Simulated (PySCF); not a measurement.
# C2H4NOSn radical: EPR parameters, part 2 of 2

PySCF 2.14.0. Atoms count from 0. Earlier steps stand in the parts before.

## 7. EPR parameters: B3LYP/pcH-1 Sn:dyall-v2z (fitting ratio 3; B3LYP; scale 1.04), spin–orbit

Job settings and geometry (Å):

```
{"job": {"kind": "hepr", "xc": "B3LYP", "basis": {"default": "pcH-1", "Sn": "dyall-v2z"}, "rel": "so", "aux_beta": 3.0}, "charge": 0, "multiplicity": 2}
N      0.890288     1.740123     0.385767
C      1.117428     0.653121    -0.121185
C      1.315791    -0.649611    -0.730027
O      0.270989    -1.451847    -1.131974
Sn    -1.769146    -0.877641    -0.950921
H      2.365016    -1.058478    -0.894150
H     -1.943959     0.595665    -1.918834
H     -2.536168    -2.309520    -1.654505
H     -2.061414    -0.670019     0.783812
```

Method: B3LYP/pcH-1 Sn:dyall-v2z EPR parameters from three collinear SCF solutions, X2C with spin-orbit coupling, screened-nuclear two-electron part, Gaussian nuclei, gas phase.

What it wrote:

```text
spin-free SCF
coarse grid: 38576 points
cycle   1  E = -6385.4934435062  dE =  1.619e-02  |g| = 5.770e-01  |ddm| = 1.993e+00
cycle   2  E = -6384.8537836292  dE =  6.397e-01  |g| = 1.372e+00  |ddm| = 1.353e+00
cycle   3  E = -6385.6191562567  dE = -7.654e-01  |g| = 8.235e-02  |ddm| = 1.025e+00
cycle   4  E = -6385.6207504288  dE = -1.594e-03  |g| = 6.300e-02  |ddm| = 1.003e-01
cycle   5  E = -6385.6219305159  dE = -1.180e-03  |g| = 3.671e-02  |ddm| = 5.352e-02
cycle   6  E = -6385.6225194274  dE = -5.889e-04  |g| = 9.645e-03  |ddm| = 3.052e-02
cycle   7  E = -6385.6225791235  dE = -5.970e-05  |g| = 3.487e-03  |ddm| = 9.454e-03
cycle   8  E = -6385.6225992810  dE = -2.016e-05  |g| = 2.102e-03  |ddm| = 6.329e-03
cycle   9  E = -6385.6226065982  dE = -7.317e-06  |g| = 9.487e-04  |ddm| = 4.002e-03
final grid: 80152 points
cycle  10  E = -6385.6230174126  dE = -2.654e-06  |g| = 1.223e-03  |ddm| = 1.792e-03
cycle  11  E = -6385.6230156883  dE =  1.724e-06  |g| = 2.606e-03  |ddm| = 2.363e-03
cycle  12  E = -6385.6230183188  dE = -2.631e-06  |g| = 5.497e-04  |ddm| = 1.801e-03
cycle  13  E = -6385.6230184954  dE = -1.766e-07  |g| = 2.658e-04  |ddm| = 4.589e-04
cycle  14  E = -6385.6230186139  dE = -1.185e-07  |g| = 2.502e-04  |ddm| = 5.026e-04
cycle  15  E = -6385.6230186856  dE = -7.177e-08  |g| = 6.772e-05  |ddm| = 4.278e-04
cycle  16  E = -6385.6230186949  dE = -9.277e-09  |g| = 3.507e-05  |ddm| = 2.089e-04
converged SCF energy = -6385.6230186949
two-component SCF, magnetisation along principal axis 1
cycle   1  E = -6384.9746682229  dE = -6.385e+03  |FDS-SDF| = 9.774e+01
cycle   2  E = -6386.4583667101  dE = -1.484e+00  |FDS-SDF| = 2.629e-01
cycle   3  E = -6386.4586754323  dE = -3.087e-04  |FDS-SDF| = 1.066e-02
cycle   4  E = -6386.4586783026  dE = -2.870e-06  |FDS-SDF| = 7.233e-03
cycle   5  E = -6386.4586802530  dE = -1.950e-06  |FDS-SDF| = 1.547e-03
cycle   6  E = -6386.4586804300  dE = -1.770e-07  |FDS-SDF| = 7.883e-04
cycle   7  E = -6386.4586805415  dE = -1.115e-07  |FDS-SDF| = 2.045e-04
cycle   8  E = -6386.4586805496  dE = -8.090e-09  |FDS-SDF| = 8.429e-05
converged, E = -6386.4586805496
two-component SCF, magnetisation along principal axis 2
cycle   1  E = -6384.9746682228  dE = -6.385e+03  |FDS-SDF| = 9.774e+01
cycle   2  E = -6386.4583667039  dE = -1.484e+00  |FDS-SDF| = 2.629e-01
cycle   3  E = -6386.4586754230  dE = -3.087e-04  |FDS-SDF| = 1.066e-02
cycle   4  E = -6386.4586782920  dE = -2.869e-06  |FDS-SDF| = 7.233e-03
cycle   5  E = -6386.4586802421  dE = -1.950e-06  |FDS-SDF| = 1.547e-03
cycle   6  E = -6386.4586804190  dE = -1.769e-07  |FDS-SDF| = 7.882e-04
cycle   7  E = -6386.4586805304  dE = -1.114e-07  |FDS-SDF| = 2.044e-04
cycle   8  E = -6386.4586805384  dE = -8.032e-09  |FDS-SDF| = 8.423e-05
converged, E = -6386.4586805384
two-component SCF, magnetisation along principal axis 3
cycle   1  E = -6384.9746682228  dE = -6.385e+03  |FDS-SDF| = 9.774e+01
cycle   2  E = -6386.4583667066  dE = -1.484e+00  |FDS-SDF| = 2.629e-01
cycle   3  E = -6386.4586754284  dE = -3.087e-04  |FDS-SDF| = 1.066e-02
cycle   4  E = -6386.4586782986  dE = -2.870e-06  |FDS-SDF| = 7.233e-03
cycle   5  E = -6386.4586802489  dE = -1.950e-06  |FDS-SDF| = 1.547e-03
cycle   6  E = -6386.4586804259  dE = -1.770e-07  |FDS-SDF| = 7.882e-04
cycle   7  E = -6386.4586805372  dE = -1.113e-07  |FDS-SDF| = 2.045e-04
cycle   8  E = -6386.4586805452  dE = -8.004e-09  |FDS-SDF| = 8.428e-05
converged, E = -6386.4586805452

g tensor 2.00057 2.00208 2.00615   isotropic 2.00294

Hyperfine (MHz)
atom isotope      a_iso        A1        A2        A3
  0    14N        9.37      -8.52      -3.56      40.18
  1    13C      -59.10     -75.14     -61.55     -40.62
  2    13C       71.88      12.46      12.81     190.36
  3    17O      -23.81     -96.61       9.50      15.68
  4  119Sn       23.12      14.24      17.85      37.28
  5     1H      -54.56     -78.88     -57.95     -26.85
  6     1H        3.43       1.87       2.52       5.90
  7     1H       -2.19      -3.38      -3.29       0.10
  8     1H        3.04       1.50       2.14       5.49

Field gradients (au) and densities at the nuclei (bohr^-3)
atom        Vxx        Vyy        Vzz        centre      nuclear mean
  0 N      0.1568     0.5999    -0.7567        206.204        206.199
  1 C      0.1324     0.1951    -0.3275        126.530        126.528
  2 C     -0.1024    -0.1377     0.2401        126.128        126.126
  3 O     -0.6149    -0.9452     1.5600        312.484        312.474
  4 Sn    -1.8502    -2.0190     3.8692     188620.264     183516.488
  5 H     -0.0930    -0.1286     0.2216          0.449          0.449
  6 H     -0.0394    -0.0423     0.0817          0.386          0.386
  7 H     -0.0405    -0.0423     0.0828          0.387          0.387
  8 H     -0.0395    -0.0423     0.0818          0.386          0.386
without picture change
  4 Sn                           4.2287                    399954.985
```

Wall time 5.3 min (1 thread of Arm Neoverse N1, shared host); peak memory 1 GiB.

All coordinates were scaled by 1.04, so these values belong to a distorted geometry and are kept out of the summary.

## 8. EPR parameters: PBE0/IGLO-II Sn:jorge-TZP-DKH, spin-free

Job settings and geometry (Å):

```
{"job": {"kind": "hepr", "xc": "PBE0", "basis": {"default": "IGLO-II", "Sn": "jorge-TZP-DKH"}, "rel": "sf", "aux_beta": 3.0}, "charge": 0, "multiplicity": 2}
N      0.856046     1.673195     0.370930
C      1.074450     0.628001    -0.116524
C      1.265184    -0.624626    -0.701949
O      0.260566    -1.396007    -1.088437
Sn    -1.701102    -0.843886    -0.914347
H      2.274054    -1.017767    -0.859760
H     -1.869191     0.572755    -1.845033
H     -2.438623    -2.220692    -1.590870
H     -1.982129    -0.644249     0.753665
```

Level: PBE0/IGLO-II Sn:jorge-TZP-DKH EPR parameters from three collinear SCF solutions, X2C without spin-orbit coupling, Gaussian nuclei, gas phase.

What it wrote:

```text
spin-free SCF
coarse grid: 38576 points
cycle   1  E = -6379.4665519725  dE = -2.992e-01  |g| = 6.476e-01  |ddm| = 2.829e+00
cycle   2  E = -6379.1805851446  dE =  2.860e-01  |g| = 1.075e+00  |ddm| = 1.602e+00
cycle   3  E = -6379.6091146756  dE = -4.285e-01  |g| = 2.112e-01  |ddm| = 9.307e-01
cycle   4  E = -6379.6248800869  dE = -1.577e-02  |g| = 3.621e-02  |ddm| = 2.383e-01
cycle   5  E = -6379.6254335815  dE = -5.535e-04  |g| = 1.196e-02  |ddm| = 5.243e-02
cycle   6  E = -6379.6255139848  dE = -8.040e-05  |g| = 4.769e-03  |ddm| = 1.172e-02
cycle   7  E = -6379.6255337191  dE = -1.973e-05  |g| = 4.859e-03  |ddm| = 7.538e-03
cycle   8  E = -6379.6255474421  dE = -1.372e-05  |g| = 1.852e-03  |ddm| = 4.062e-03
cycle   9  E = -6379.6255532220  dE = -5.780e-06  |g| = 8.057e-04  |ddm| = 3.216e-03
final grid: 80152 points
cycle  10  E = -6379.6257785028  dE = -7.156e-07  |g| = 9.595e-04  |ddm| = 1.509e-03
cycle  11  E = -6379.6257776914  dE =  8.114e-07  |g| = 1.935e-03  |ddm| = 1.634e-03
cycle  12  E = -6379.6257792311  dE = -1.540e-06  |g| = 3.331e-04  |ddm| = 1.164e-03
cycle  13  E = -6379.6257793434  dE = -1.123e-07  |g| = 1.919e-04  |ddm| = 3.199e-04
cycle  14  E = -6379.6257794750  dE = -1.316e-07  |g| = 1.135e-04  |ddm| = 6.890e-04
cycle  15  E = -6379.6257794829  dE = -7.914e-09  |g| = 3.277e-05  |ddm| = 1.406e-04
converged SCF energy = -6379.6257794829
two-component SCF, magnetisation along principal axis 1
cycle   1  E = -6379.6257794831  dE = -6.380e+03  |FDS-SDF| = 4.635e-05
cycle   2  E = -6379.6257794826  dE =  4.711e-10  |FDS-SDF| = 7.375e-05
converged, E = -6379.6257794826
two-component SCF, magnetisation along principal axis 2
cycle   1  E = -6379.6257794832  dE = -6.380e+03  |FDS-SDF| = 4.635e-05
cycle   2  E = -6379.6257794827  dE =  4.839e-10  |FDS-SDF| = 7.375e-05
converged, E = -6379.6257794827
two-component SCF, magnetisation along principal axis 3
cycle   1  E = -6379.6257794831  dE = -6.380e+03  |FDS-SDF| = 4.635e-05
cycle   2  E = -6379.6257794827  dE =  4.438e-10  |FDS-SDF| = 7.375e-05
converged, E = -6379.6257794827

g tensor 2.00227 2.00228 2.00237   isotropic 2.00231

Hyperfine (MHz)
atom isotope      a_iso        A1        A2        A3
  0    14N        7.43      -9.35      -5.01      36.67
  1    13C      -58.36     -74.15     -61.23     -39.70
  2    13C       56.69       2.03       2.20     165.85
  3    17O      -22.92     -92.00       9.28      13.97
  4  119Sn       28.46      20.97      21.65      42.77
  5     1H      -54.30     -80.22     -56.06     -26.60
  6     1H        3.75       2.01       2.74       6.49
  7     1H       -2.06      -3.39      -3.29       0.49
  8     1H        3.30       1.57       2.30       6.02

Field gradients (au) and densities at the nuclei (bohr^-3)
atom        Vxx        Vyy        Vzz        centre      nuclear mean
  0 N      0.2021     0.6492    -0.8512        195.751        195.750
  1 C      0.1397     0.2086    -0.3483        120.115        120.115
  2 C     -0.0799    -0.1402     0.2202        119.659        119.659
  3 O     -0.5682    -0.9281     1.4963        296.473        296.472
  4 Sn    -2.2459    -2.3294     4.5753     173859.272     173226.258
  5 H     -0.1291    -0.1683     0.2974          0.419          0.419
  6 H     -0.0451    -0.0512     0.0963          0.331          0.331
  7 H     -0.0459    -0.0511     0.0970          0.332          0.332
  8 H     -0.0451    -0.0512     0.0963          0.331          0.331
without picture change
  4 Sn                           4.9649                    337735.683
```

Wall time 94 s (1 thread of Arm Neoverse N1, shared host); peak memory 0.91 GiB.

From this job:

```csv
quantity,value
g(iso),2.0023
```

## 9. Results

The summary covers parts 1 to 2.

```
                                                                                                             quantity                                           value
                                                                                                          point group                                              Cs
                                                                                 rotational constants (main isotopes)                            6.27, 1.55, 1.27 GHz
g(iso) (step 4, PBE0/pcH-1 Sn:dyall-v2z (no two-electron spin-orbit screening), spin–orbit (one-electron part alone))                                          2.0034
a(iso) (step 4, PBE0/pcH-1 Sn:dyall-v2z (no two-electron spin-orbit screening), spin–orbit (one-electron part alone))   119Sn Sn4 26.3, 13C C2 60.7, 13C C1 -60.4 MHz
                                             g(iso) (step 5, PBE0/x2c-SV(P)all, spin–orbit (one-electron part alone))                                          2.0033
                                             a(iso) (step 5, PBE0/x2c-SV(P)all, spin–orbit (one-electron part alone))  119Sn Sn4 29.3, 13C C2 146.5, 13C C1 -94.3 MHz
                            g(iso) (step 6, B97-D/pcH-1 Sn:dyall-v2z (fitting ratio 3; B97-D; guess atom), spin-free)                                          2.0023
                            a(iso) (step 6, B97-D/pcH-1 Sn:dyall-v2z (fitting ratio 3; B97-D; guess atom), spin-free)   119Sn Sn4 32.3, 13C C2 75.3, 13C C1 -60.1 MHz
                                                            g(iso) (step 8, PBE0/IGLO-II Sn:jorge-TZP-DKH, spin-free)                                          2.0023
                                                            a(iso) (step 8, PBE0/IGLO-II Sn:jorge-TZP-DKH, spin-free)   119Sn Sn4 28.5, 13C C1 -58.4, 13C C2 56.7 MHz
                                                                                                                 runs              1 failed, 1 ended on unsound input
```

Relaxing lowered the energy by 0.200 eV in 6 steps; the close pair that moved most is Sn4–H7, from 1.637 to 1.702 Å. No frequency check was run at this level, so the end point may be a saddle. Without spin-orbit coupling g stays near the free electron's, so those rows hold no g shift.
